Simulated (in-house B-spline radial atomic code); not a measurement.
# Mc⁵⁴⁺: binding energies from hole states

Aim: binding energies of the shells of Mc⁵⁴⁺, from runs with electrons taken out, set against the orbital energies of the parent.

The numbers are computed with in-house B-spline radial atomic code version 1 (Dirac-Hartree-Fock, average of configuration, Fermi nucleus, basis-set limit), except any that are marked as measured or tabulated.

## (1) The atom as given

- element: moscovium (Z = 115)
- charge: +54
- electrons: 61
- configuration: [Kr] 4d10 4f14 5s1
- Hamiltonian: Dirac-Coulomb
- nucleus: Fermi, rms radius 6.104 fm

Outer shells as boxes (Hund's rule):

[Kr] 4d10 4f14 5s1
```
[Kr] core
4d [↑↓][↑↓][↑↓][↑↓][↑↓]
4f [↑↓][↑↓][↑↓][↑↓][↑↓][↑↓][↑↓]
5s [↑ ]
```

The boxes draw the filling by Hund's rule, which heavy ions in jj coupling don't follow; these runs average over all states of the configuration.

The configuration is taken from the isoelectronic series, and need not be the lowest at this charge.

Input settings:

```ini
Z = 115
electrons = 61.0
configuration = [Kr] 4d10 4f14 5s1
hamiltonian = dirac
method = hf
spin_polarised = False
nucleus = fermi
rms_radius = 6.103572572549927
mass_number = 290
atomic_mass = 290.196235
speed_of_light = 137.035999084
```

This reference run was done before. Its total energy is -49132.868658 hartree, and its levels are (the highest eight at most):

```tsv
orbital	occupation	energy (eV)	<r> (bohr)
4s1/2	2	-5595.51	0.2159
4p1/2	2	-5337.36	0.2109
4p3/2	4	-4404.04	0.2517
4d3/2	4	-4004.40	0.2416
4d5/2	6	-3854.26	0.2521
4f5/2	6	-3341.62	0.2293
4f7/2	8	-3296.39	0.2341
5s1/2	1	-2865.16	0.3970
```

## (2) The 4d3/2 hole

In configurations, a minus sign after the shell means j = l − 1/2 and a plus sign j = l + 1/2; the count of electrons follows.

Changes to the settings of step 1:

```diff
@@ -1,4 +1,4 @@
 Z = 115
-electrons = 61.0
-configuration = [Kr] 4d10 4f14 5s1
+electrons = 60.0
+configuration = 1s2 2s2 2p6 3s2 3p6 3d10 4s2 4p6 4d-3 4d+6 4f14 5s1
 hamiltonian = dirac
```

Results of the run (chosen fields of its result record, rounded):

```text
status: converged
scf [iteration, energy, orbital gradient]:
  - [1, -48738.741347, 11.6]
  - [2, -48968.6417695, 3.0]
  - [3, -48983.4677173, 1.11]
  - [4, -48985.5349347, 0.407]
  - [5, -48985.8331539, 0.106]
  - [6, -48985.8573873, 0.00238]
  - [7, -48985.8573954, 2.77e-05]
  - [8, -48985.8573954, 8.76e-07]
energy [hartree]: {"total": -48985.8573954, "kinetic": 72856.8942442, "nuclear": -132561.074765, "coulomb": 11326.7757781, "exact_exchange": -608.452652712}
breit [hartree]: {"gaunt": 96.50624, "retardation": -9.545612, "frequency_dependence": -2.835765}
qed [hartree]: {"uehling": -37.92566, "wichmann_kroll": 2.426382}
recoil [hartree]: 0.04364104
orbitals [hartree, bohr; first row names the columns]:
  - ["name", "occ", "eps", "<r>"]
  - ["1s1/2", 2.0, -7699.5906, 0.0093167]
  - ["2s1/2", 2.0, -1665.8678, 0.038139]
  - ["2p1/2", 2.0, -1627.3603, 0.029315]
  - ["2p3/2", 4.0, -1161.7051, 0.043221]
  - ["3s1/2", 2.0, -516.46681, 0.10135]
  - ["3p1/2", 2.0, -497.44106, 0.093382]
  - ["3p3/2", 4.0, -382.76823, 0.11781]
  - ["3d3/2", 4.0, -353.01659, 0.10042]
  - ["3d5/2", 6.0, -334.24732, 0.10684]
  - ["4s1/2", 2.0, -209.02978, 0.21537]
  - ["4p1/2", 2.0, -199.35046, 0.21029]
  - ["4p3/2", 4.0, -165.08576, 0.25078]
  - ["4d3/2", 3.0, -150.46797, 0.24041]
  - ["4d5/2", 6.0, -144.92957, 0.25094]
  - ["4f5/2", 6.0, -126.05737, 0.22785]
  - ["4f7/2", 8.0, -124.5495, 0.2327]
  - ["5s1/2", 1.0, -107.81238, 0.39454]
sum_r [bohr^k]: {"-1": 1153.883, "1": 9.934348, "2": 2.398994}
energy_minus_base [hartree]: 147.011263
```

Run time: 0.68 s. Hardware: 1 thread, shared host.

energy_minus_base is the energy less that of the reference run.

## (3) The 4d5/2 hole

Changes to the settings of step 2:

```diff
@@ -2,3 +2,3 @@
 electrons = 60.0
-configuration = 1s2 2s2 2p6 3s2 3p6 3d10 4s2 4p6 4d-3 4d+6 4f14 5s1
+configuration = 1s2 2s2 2p6 3s2 3p6 3d10 4s2 4p6 4d-4 4d+5 4f14 5s1
 hamiltonian = dirac
```

Result record:

```text
status: converged
scf [iteration, energy, orbital gradient]:
  - [1, -48744.2558644, 11.6]
  - [2, -48974.0856844, 3.0]
  - [3, -48988.9609587, 1.11]
  - [4, -48991.0325637, 0.407]
  - [5, -48991.3308471, 0.106]
  - [6, -48991.3551854, 0.00235]
  - [7, -48991.3551933, 2.98e-05]
  - [8, -48991.3551934, 7.79e-07]
energy [hartree]: {"total": -48991.3551934, "kinetic": 72873.9524011, "nuclear": -132589.808683, "coulomb": 11333.2665836, "exact_exchange": -608.765495206}
breit [hartree]: {"gaunt": 96.57648, "retardation": -9.546052, "frequency_dependence": -2.83155}
qed [hartree]: {"uehling": -37.9248, "wichmann_kroll": 2.426331}
recoil [hartree]: 0.04363751
orbitals [hartree, bohr; first row names the columns]:
  - ["name", "occ", "eps", "<r>"]
  - ["1s1/2", 2.0, -7699.3351, 0.0093167]
  - ["2s1/2", 2.0, -1665.6598, 0.03814]
  - ["2p1/2", 2.0, -1627.2049, 0.029317]
  - ["2p3/2", 4.0, -1161.4523, 0.043222]
  - ["3s1/2", 2.0, -516.33925, 0.10135]
  - ["3p1/2", 2.0, -497.34786, 0.093383]
  - ["3p3/2", 4.0, -382.63504, 0.11781]
  - ["3d3/2", 4.0, -353.00898, 0.10031]
  - ["3d5/2", 6.0, -334.05391, 0.10696]
  - ["4s1/2", 2.0, -208.96285, 0.2154]
  - ["4p1/2", 2.0, -199.5767, 0.21036]
  - ["4p3/2", 4.0, -164.89238, 0.25087]
  - ["4d3/2", 4.0, -150.44618, 0.24056]
  - ["4d5/2", 5.0, -144.85038, 0.25092]
  - ["4f5/2", 6.0, -126.16275, 0.228]
  - ["4f7/2", 8.0, -124.36517, 0.23273]
  - ["5s1/2", 1.0, -107.78868, 0.39462]
sum_r [bohr^k]: {"-1": 1154.133, "1": 9.926518, "2": 2.394724}
energy_minus_base [hartree]: 141.513465
```

Run time: 0.55 s. Hardware: 1 thread, shared host.

## (4) The 4f5/2 hole

Changes to the settings of step 3:

```diff
@@ -2,3 +2,3 @@
 electrons = 60.0
-configuration = 1s2 2s2 2p6 3s2 3p6 3d10 4s2 4p6 4d-4 4d+5 4f14 5s1
+configuration = 1s2 2s2 2p6 3s2 3p6 3d10 4s2 4p6 4d10 4f-5 4f+8 5s1
 hamiltonian = dirac
```

Result record:

```text
status: converged
scf [iteration, energy, orbital gradient]:
  - [1, -48769.1910497, 11.6]
  - [2, -48994.001355, 2.92]
  - [3, -49007.960273, 1.08]
  - [4, -49009.9263806, 0.4]
  - [5, -49010.2145313, 0.102]
  - [6, -49010.2371309, 0.00207]
  - [7, -49010.2371368, 1.95e-05]
  - [8, -49010.2371368, 5.79e-07]
energy [hartree]: {"total": -49010.2371368, "kinetic": 72893.1521099, "nuclear": -132620.209929, "coulomb": 11326.3550498, "exact_exchange": -609.53436734}
breit [hartree]: {"gaunt": 96.65379, "retardation": -9.565579, "frequency_dependence": -2.835987}
qed [hartree]: {"uehling": -37.92355, "wichmann_kroll": 2.426254}
recoil [hartree]: 0.04366264
orbitals [hartree, bohr; first row names the columns]:
  - ["name", "occ", "eps", "<r>"]
  - ["1s1/2", 2.0, -7699.0626, 0.0093167]
  - ["2s1/2", 2.0, -1665.5057, 0.038144]
  - ["2p1/2", 2.0, -1626.9807, 0.029319]
  - ["2p3/2", 4.0, -1161.367, 0.043229]
  - ["3s1/2", 2.0, -516.54581, 0.10137]
  - ["3p1/2", 2.0, -497.47193, 0.093395]
  - ["3p3/2", 4.0, -382.88722, 0.11784]
  - ["3d3/2", 4.0, -353.06708, 0.1003]
  - ["3d5/2", 6.0, -334.3407, 0.10688]
  - ["4s1/2", 2.0, -209.20005, 0.21533]
  - ["4p1/2", 2.0, -199.66418, 0.21029]
  - ["4p3/2", 4.0, -165.19361, 0.25069]
  - ["4d3/2", 4.0, -150.41197, 0.2405]
  - ["4d5/2", 6.0, -145.0023, 0.25084]
  - ["4f5/2", 5.0, -126.3013, 0.22773]
  - ["4f7/2", 8.0, -124.68002, 0.23247]
  - ["5s1/2", 1.0, -107.84248, 0.39444]
sum_r [bohr^k]: {"-1": 1154.397, "1": 9.943779, "2": 2.404333}
energy_minus_base [hartree]: 122.631522
```

Wall time 0.74 s (1 thread, shared host).

Radial density 4πr²n(r) and radial functions P(r) = rR(r):

```tsv
r (bohr)	4πr²n	4f7/2	5s1/2
0.000971	85.73	0.0000	0.3713
0.00142	119.3	0.0000	0.4239
0.00208	157.5	0.0000	0.4620
0.00305	193.2	0.0000	0.4664
0.00448	214.5	0.0001	0.4082
0.00656	210.5	0.0003	0.2554
0.00961	187.1	0.0011	-0.0124
0.0141	177.2	0.0044	-0.3600
0.0206	207.5	0.0164	-0.6286
0.0302	232.3	0.0572	-0.5424
0.0443	199.9	0.1802	0.0918
0.0649	206.5	0.4890	0.8376
0.0952	228.4	1.0910	0.5607
0.139	159.4	1.8527	-0.8428
0.204	169.6	2.2189	-0.9845
0.299	100.1	1.6473	1.1243
0.439	15.39	0.6245	1.8912
0.643	0.5725	0.0890	0.6319
0.942	0.001980	0.0029	0.0429
1.38	1.146e-07	0.0000	0.0003
```

Clear maxima of the radial density (full grid of the record): 0.0054, 0.030, 0.079, 0.20 bohr.

## (5) The 4f7/2 hole

Changes to the settings of step 4:

```diff
@@ -2,3 +2,3 @@
 electrons = 60.0
-configuration = 1s2 2s2 2p6 3s2 3p6 3d10 4s2 4p6 4d10 4f-5 4f+8 5s1
+configuration = 1s2 2s2 2p6 3s2 3p6 3d10 4s2 4p6 4d10 4f-6 4f+7 5s1
 hamiltonian = dirac
```

Result record:

```text
status: converged
scf [iteration, energy, orbital gradient]:
  - [1, -48770.6261463, 11.6]
  - [2, -48995.6184553, 2.92]
  - [3, -49009.6070613, 1.08]
  - [4, -49011.576306, 0.401]
  - [5, -49011.8647798, 0.102]
  - [6, -49011.8874259, 0.00208]
  - [7, -49011.887432, 2.98e-05]
  - [8, -49011.887432, 8.55e-07]
energy [hartree]: {"total": -49011.887432, "kinetic": 72897.8108363, "nuclear": -132629.471202, "coulomb": 11329.3873586, "exact_exchange": -609.614424877}
breit [hartree]: {"gaunt": 96.68872, "retardation": -9.565642, "frequency_dependence": -2.834948}
qed [hartree]: {"uehling": -37.92325, "wichmann_kroll": 2.426235}
recoil [hartree]: 0.0436587
orbitals [hartree, bohr; first row names the columns]:
  - ["name", "occ", "eps", "<r>"]
  - ["1s1/2", 2.0, -7698.9795, 0.0093167]
  - ["2s1/2", 2.0, -1665.419, 0.038144]
  - ["2p1/2", 2.0, -1626.8962, 0.029319]
  - ["2p3/2", 4.0, -1161.2775, 0.043229]
  - ["3s1/2", 2.0, -516.47305, 0.10137]
  - ["3p1/2", 2.0, -497.45563, 0.09341]
  - ["3p3/2", 4.0, -382.77721, 0.11783]
  - ["3d3/2", 4.0, -353.12869, 0.10035]
  - ["3d5/2", 6.0, -334.17268, 0.10685]
  - ["4s1/2", 2.0, -209.1691, 0.21535]
  - ["4p1/2", 2.0, -199.74279, 0.2103]
  - ["4p3/2", 4.0, -165.1283, 0.25074]
  - ["4d3/2", 4.0, -150.56734, 0.24043]
  - ["4d5/2", 6.0, -144.86552, 0.25095]
  - ["4f5/2", 6.0, -126.34164, 0.22774]
  - ["4f7/2", 7.0, -124.6022, 0.23256]
  - ["5s1/2", 1.0, -107.83326, 0.39447]
sum_r [bohr^k]: {"-1": 1154.478, "1": 9.940458, "2": 2.402753}
energy_minus_base [hartree]: 120.981226
```

Wall time 0.61 s (1 thread, shared host).

## (6) The 5s hole

Changes to the settings of step 5:

```diff
@@ -2,3 +2,3 @@
 electrons = 60.0
-configuration = 1s2 2s2 2p6 3s2 3p6 3d10 4s2 4p6 4d10 4f-6 4f+7 5s1
+configuration = 1s2 2s2 2p6 3s2 3p6 3d10 4s2 4p6 4d10 4f14
 hamiltonian = dirac
```

Result record:

```text
status: converged
scf [iteration, energy, orbital gradient]:
  - [1, -48782.6378701, 10.7]
  - [2, -49010.2618446, 2.55]
  - [3, -49025.2039494, 0.931]
  - [4, -49027.2774731, 0.344]
  - [5, -49027.5745216, 0.0893]
  - [6, -49027.5990126, 0.00196]
  - [7, -49027.5990191, 3.21e-05]
  - [8, -49027.5990191, 8.09e-07]
energy [hartree]: {"total": -49027.5990191, "kinetic": 72854.6170639, "nuclear": -132663.401006, "coulomb": 11396.6238152, "exact_exchange": -615.438892138}
breit [hartree]: {"gaunt": 96.58636, "retardation": -9.554197, "frequency_dependence": -2.837156}
qed [hartree]: {"uehling": -37.84576, "wichmann_kroll": 2.421801}
recoil [hartree]: 0.04356761
orbitals [hartree, bohr; first row names the columns]:
  - ["name", "occ", "eps", "<r>"]
  - ["1s1/2", 2.0, -7698.1609, 0.0093166]
  - ["2s1/2", 2.0, -1664.2789, 0.038142]
  - ["2p1/2", 2.0, -1625.8615, 0.029316]
  - ["2p3/2", 4.0, -1160.1342, 0.043224]
  - ["3s1/2", 2.0, -515.12239, 0.10139]
  - ["3p1/2", 2.0, -496.13618, 0.093407]
  - ["3p3/2", 4.0, -381.50936, 0.11786]
  - ["3d3/2", 4.0, -351.79737, 0.10036]
  - ["3d5/2", 6.0, -332.93697, 0.1069]
  - ["4s1/2", 2.0, -208.12539, 0.21576]
  - ["4p1/2", 2.0, -198.70873, 0.21068]
  - ["4p3/2", 4.0, -164.31992, 0.2512]
  - ["4d3/2", 4.0, -149.67296, 0.24113]
  - ["4d5/2", 6.0, -144.13231, 0.25162]
  - ["4f5/2", 6.0, -125.34614, 0.22876]
  - ["4f7/2", 8.0, -123.6748, 0.23359]
sum_r [bohr^k]: {"-1": 1154.77, "1": 9.803479, "2": 2.30384}
energy_minus_base [hartree]: 105.269639
```

It took 0.56 s on 1 thread, shared host.

## (7) Binding energies

| hole | ΔSCF (eV) | −ε of the parent (eV) | −ε less ΔSCF (eV) |
| --- | --- | --- | --- |
| 4d3/2 | 4000.38 | 4004.40 | 4.02 |
| 4d5/2 | 3850.78 | 3854.26 | 3.48 |
| 4f5/2 | 3336.97 | 3341.62 | 4.65 |
| 4f7/2 | 3292.07 | 3296.39 | 4.32 |
| 5s | 2864.53 | 2865.16 | 0.63 |

Koopmans' values overshoot, as they freeze the orbitals; relaxation lowers the cost by 4.0 eV for 4d3/2 and 0.63 eV for 5s. The spin-orbit splitting of the 4f hole is 44.91 eV. Values are for the free ion, measured from the vacuum level.
